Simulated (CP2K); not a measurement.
# B3LYP/def2-TZVP run of GeH4 (germane)

Aim: the vertical ionisation energy of GeH4 (germane) at B3LYP/def2-TZVP, from 2 runs. 

The calculation is run with CP2K 2026.2.

## 1. Starting point

GeH4: 5 atoms, total charge 0, spin state singlet. As SMILES, `[GeH4]`. The shape is that of a PBE0-D4/def2-TZVP optimisation.

Bond lengths: Ge1–H2 1.534 Å, Ge1–H3 1.534 Å, Ge1–H4 1.534 Å, Ge1–H5 1.534 Å. Angles: H2–Ge1–H3 109.5°, H2–Ge1–H4 109.5°, H2–Ge1–H5 109.5°, H3–Ge1–H4 109.5°, H3–Ge1–H5 109.5°, H4–Ge1–H5 109.5°.

## 2. The energy at B3LYP/def2-TZVP

calc.inp reads:

```
&FORCE_EVAL
   METHOD QUICKSTEP
   &DFT
      BASIS_SET_FILE_NAME ./def2_tzvp.basis
      POTENTIAL_FILE_NAME POTENTIAL
      ! Quickstep
      &QS
         METHOD GAPW
         EPS_DEFAULT 1.0E-10
      &END QS
      ! real-space grids
      &MGRID
         CUTOFF 280
         REL_CUTOFF 50
         NGRIDS 4
      &END MGRID
      &POISSON
         PERIODIC NONE
         POISSON_SOLVER MULTIPOLE
      &END POISSON
      &SCF
         SCF_GUESS ATOMIC
         EPS_SCF 1.0E-07
         MAX_SCF 80
         ADDED_MOS 10
         &DIAGONALIZATION
            ALGORITHM STANDARD
         &END DIAGONALIZATION
         &MIXING
            METHOD DIRECT_P_MIXING
            ALPHA 0.4
         &END MIXING
      &END SCF
      &XC
         &XC_FUNCTIONAL
            &HYB_GGA_XC_B3LYP
            &END HYB_GGA_XC_B3LYP
         &END XC_FUNCTIONAL
         ! exact exchange
         &HF
            FRACTION 0.2
            &SCREENING
               EPS_SCHWARZ 1.0E-10
            &END SCREENING
            &MEMORY
               MAX_MEMORY 1050
            &END MEMORY
         &END HF
      &END XC
      &PRINT
         &MOMENTS
            PERIODIC F
            REFERENCE COM
            MAX_MOMENT 1
         &END MOMENTS
         &MO ON
            ENERGIES T
            OCCUPATION_NUMBERS T
            NDIGITS 6
            &EACH
               QS_SCF 0
            &END EACH
            ADD_LAST NUMERIC
         &END MO
         &LOWDIN ON
         &END LOWDIN
         &HIRSHFELD OFF
         &END HIRSHFELD
         &MO_MOLDEN ON
            NDIGITS 8
         &END MO_MOLDEN
      &END PRINT
   &END DFT
   &SUBSYS
      &CELL
         ABC 9.4 9.2 9.2
         PERIODIC NONE
      &END CELL
      &COORD
         Ge     0.000100     0.000100     0.000000
         H      1.148100    -0.756300     0.680600
         H     -1.238800    -0.030000     0.904200
         H     -0.329200    -0.669100    -1.340600
         H      0.419800     1.455400    -0.244100
      &END COORD
      &TOPOLOGY
         &CENTER_COORDINATES
         &END CENTER_COORDINATES
      &END TOPOLOGY
      &KIND Ge
         BASIS_SET def2-TZVP
         POTENTIAL ALL
         LEBEDEV_GRID 194
         RADIAL_GRID 100
      &END KIND
      &KIND H
         BASIS_SET def2-TZVP
         POTENTIAL ALL
         LEBEDEV_GRID 194
         RADIAL_GRID 100
      &END KIND
   &END SUBSYS
&END FORCE_EVAL
&GLOBAL
   PROJECT_NAME calc
   RUN_TYPE ENERGY
   PRINT_LEVEL MEDIUM
&END GLOBAL
```

The run is started by

```console
OMP_NUM_THREADS=1 cp2k.psmp calc.inp > calc.out
```

The log of the run:

```text
CP2K| version string:                                       CP2K version 2026.2
[...]
 GLOBAL| Method name                                                        CP2K
[...]
 GLOBAL| Run type                                                         ENERGY
[...]
 DFT| Spin restricted Kohn-Sham (RKS) calculation                            RKS
 DFT| Multiplicity                                                             1
[...]
 DFT| Charge                                                                   0
[...]
 FUNCTIONAL| HYB_GGA_XC_B3LYP:
[...]
 QS| Method:                                                                GAPW
[...]
 QS| Density cutoff [a.u.]:                                                140.0
[...]
 QS| Relative density cutoff [a.u.]:                                        25.0
[...]
                             - Atoms:                                          5
[...]
                             - Spherical basis functions:                     72
[...]
 Number of electrons:                                                         36
[...]
     1 P_Mix/Diag. 0.40E+00    4.5     0.35386908     -2079.4922414540 -2.08E+03
[...]
    11 DIIS/Diag.  0.13E-06    1.1     0.00000010     -2079.4443949647 -5.46E-12
  *** SCF run converged in    11 steps ***
[...]
  Overlap energy of the core charge distribution:               0.00002117152383
  Self energy of the core charge distribution:               -540.57720468075763
  Core Hamiltonian energy:                                  -1702.12297234325433
  Hartree energy:                                              93.08672681930504
  Exchange-correlation energy:                                -10.24230751411671
  Hartree-Fock Exchange energy:                               -15.75363607877062
[...]
                     Mulliken Population Analysis
 #  Atom  Element  Kind  Atomic population                           Net charge
       1     Ge       1         31.886407                              0.113593
       2     H        2          1.028660                             -0.028660
       3     H        2          1.028464                             -0.028464
       4     H        2          1.028360                             -0.028360
       5     H        2          1.028110                             -0.028110
 # Total charge                             36.000000                 -0.000000
[...]
  Dipole moment [Debye]
    X= -0.6385210E-04 Y=  0.3998524E-02 Z= -0.2330855E-02  Total=      0.0046287
 ENERGY| Total FORCE_EVAL ( QS ) energy [hartree]          -2079.444394964738422
[...]
```

Run time: 16 s. Hardware: 1 thread of Arm Neoverse V2, shared host; peak memory 0.55 GiB.

## 3. The doublet cation, same level

job.inp reads:

```
&GLOBAL
    PROJECT job
    RUN_TYPE ENERGY
    PRINT_LEVEL MEDIUM
&END GLOBAL

&FORCE_EVAL
    METHOD QS
    &DFT
        BASIS_SET_FILE_NAME ./def2_tzvp.basis
        POTENTIAL_FILE_NAME POTENTIAL
        CHARGE 1
        MULTIPLICITY 2
        LSD T
        &QS
            METHOD GAPW
            EPS_DEFAULT 1.0E-10
        &END QS
        &MGRID
            CUTOFF 280
            REL_CUTOFF 50
            NGRIDS 4
        &END MGRID
        &POISSON
            PERIODIC NONE
            POISSON_SOLVER MULTIPOLE
        &END POISSON
        &SCF
            SCF_GUESS ATOMIC
            EPS_SCF 1.0E-06
            MAX_SCF 30
            &OT ON
                MINIMIZER DIIS
                PRECONDITIONER FULL_ALL
            &END OT
            &OUTER_SCF
                EPS_SCF 1.0E-06
                MAX_SCF 10
            &END OUTER_SCF
        &END SCF
        &XC
            &XC_FUNCTIONAL
                &HYB_GGA_XC_B3LYP
                &END HYB_GGA_XC_B3LYP
            &END XC_FUNCTIONAL
            &HF
                FRACTION 0.2
                &SCREENING
                    EPS_SCHWARZ 1.0E-10
                    SCREEN_ON_INITIAL_P F
                &END SCREENING
                &INTERACTION_POTENTIAL
                    POTENTIAL_TYPE COULOMB
                &END INTERACTION_POTENTIAL
                &MEMORY
                    MAX_MEMORY 1050
                &END MEMORY
            &END HF
        &END XC
        &PRINT
            &MOMENTS
                PERIODIC F
                REFERENCE COM
                MAX_MOMENT 1
            &END MOMENTS
            &MO_CUBES
                NLUMO 3
                NHOMO -1
                WRITE_CUBE F
            &END MO_CUBES
            &LOWDIN ON
            &END LOWDIN
            &HIRSHFELD OFF
            &END HIRSHFELD
        &END PRINT
    &END DFT
    &SUBSYS
        &CELL
            ABC [angstrom] 9.4 9.2 9.2
            PERIODIC NONE
        &END CELL
        &COORD
            Ge     0.000100     0.000100     0.000000
            H      1.148100    -0.756300     0.680600
            H     -1.238800    -0.030000     0.904200
            H     -0.329200    -0.669100    -1.340600
            H      0.419800     1.455400    -0.244100
        &END COORD
        &TOPOLOGY
            &CENTER_COORDINATES
            &END CENTER_COORDINATES
        &END TOPOLOGY
        &KIND Ge
            BASIS_SET def2-TZVP
            POTENTIAL ALL
            LEBEDEV_GRID 194
            RADIAL_GRID 100
        &END KIND
        &KIND H
            BASIS_SET def2-TZVP
            POTENTIAL ALL
            LEBEDEV_GRID 194
            RADIAL_GRID 100
        &END KIND
    &END SUBSYS
&END FORCE_EVAL
```

The run is started by

```console
OMP_NUM_THREADS=1 cp2k.psmp -i job.inp > job.out 2>&1
```

The log of the run (excerpt; [...] marks lines left out):

```text
CP2K| version string:                                       CP2K version 2026.2
[...]
 GLOBAL| Method name                                                        CP2K
[...]
 GLOBAL| Run type                                                         ENERGY
[...]
 DFT| Spin unrestricted (spin-polarized) Kohn-Sham calculation               UKS
 DFT| Multiplicity                                                             2
[...]
 DFT| Charge                                                                   1
[...]
 FUNCTIONAL| HYB_GGA_XC_B3LYP:
[...]
 QS| Method:                                                                GAPW
[...]
 QS| Density cutoff [a.u.]:                                                140.0
[...]
 QS| Relative density cutoff [a.u.]:                                        25.0
[...]
                             - Atoms:                                          5
[...]
                             - Spherical basis functions:                     72
[...]
 Number of electrons:                                                         18
[...]
     1 OT DIIS     0.15E+00    5.2     0.45101000     -1972.8130589261 -1.97E+03
[...]
    17 OT DIIS     0.15E+00    1.8     0.00000085     -2078.9955326885  2.84E-09
  *** SCF run converged in    17 steps ***
[...]
  Overlap energy of the core charge distribution:               0.00002117152383
  Self energy of the core charge distribution:               -540.57720468075763
  Core Hamiltonian energy:                                  -1702.33873142573293
  Hartree energy:                                              93.44353131717145
  Exchange-correlation energy:                                 -9.99777866843962
  Hartree-Fock Exchange energy:                               -15.69088925783393
[...]
                     Mulliken Population Analysis
 #  Atom  Element  Kind  Atomic population (alpha,beta) Net charge  Spin moment
       1     Ge       1        16.015093    15.723841     0.261066     0.291251
       2     H        2         0.495731     0.319601     0.184668     0.176130
       3     H        2         0.495999     0.319370     0.184630     0.176629
       4     H        2         0.496414     0.318672     0.184914     0.177742
[...]
  Dipole moment [Debye]
    X= -0.2751504E-03 Y=  0.7618320E-02 Z= -0.8806638E-02  Total=      0.0116478
[...]
 HOMO - LUMO gap [eV] :    1.493210
 ENERGY| Total FORCE_EVAL ( QS ) energy [hartree]          -2078.995532688507410
[...]
```

It took 93 s on 1 thread of Arm Neoverse V2, shared host; peak memory 0.66 GiB.

## 4. Outcome

Level: B3LYP/def2-TZVP.

| quantity | value |
| --- | --- |
| singlet GeH4: total energy | -2079.44439 Eh |
| singlet GeH4: dipole moment | 0.00 D |
| singlet GeH4: HOMO energy | -9.45 eV |
| singlet GeH4: LUMO energy | 0.71 eV |
| singlet GeH4: HOMO–LUMO gap | 10.17 eV |
| doublet cation: total energy | -2078.99553 Eh |
| doublet cation: HOMO energy (highest over α and β) | -16.49 eV |
| doublet cation: LUMO energy (lowest over α and β) | -15.00 eV |
| doublet cation: ⟨S²⟩ | 0.759 |
| vertical ionisation energy (to the doublet cation) | 12.214 eV |

In words: Removing an electron at fixed nuclei costs 12.21 eV (282 kcal/mol). The negative HOMO energy of the first species, 9.45 eV, lies 2.76 eV below that difference. Mulliken charges (singlet GeH4) run from -0.03 on H2 to +0.11 on Ge1; they depend strongly on the basis.
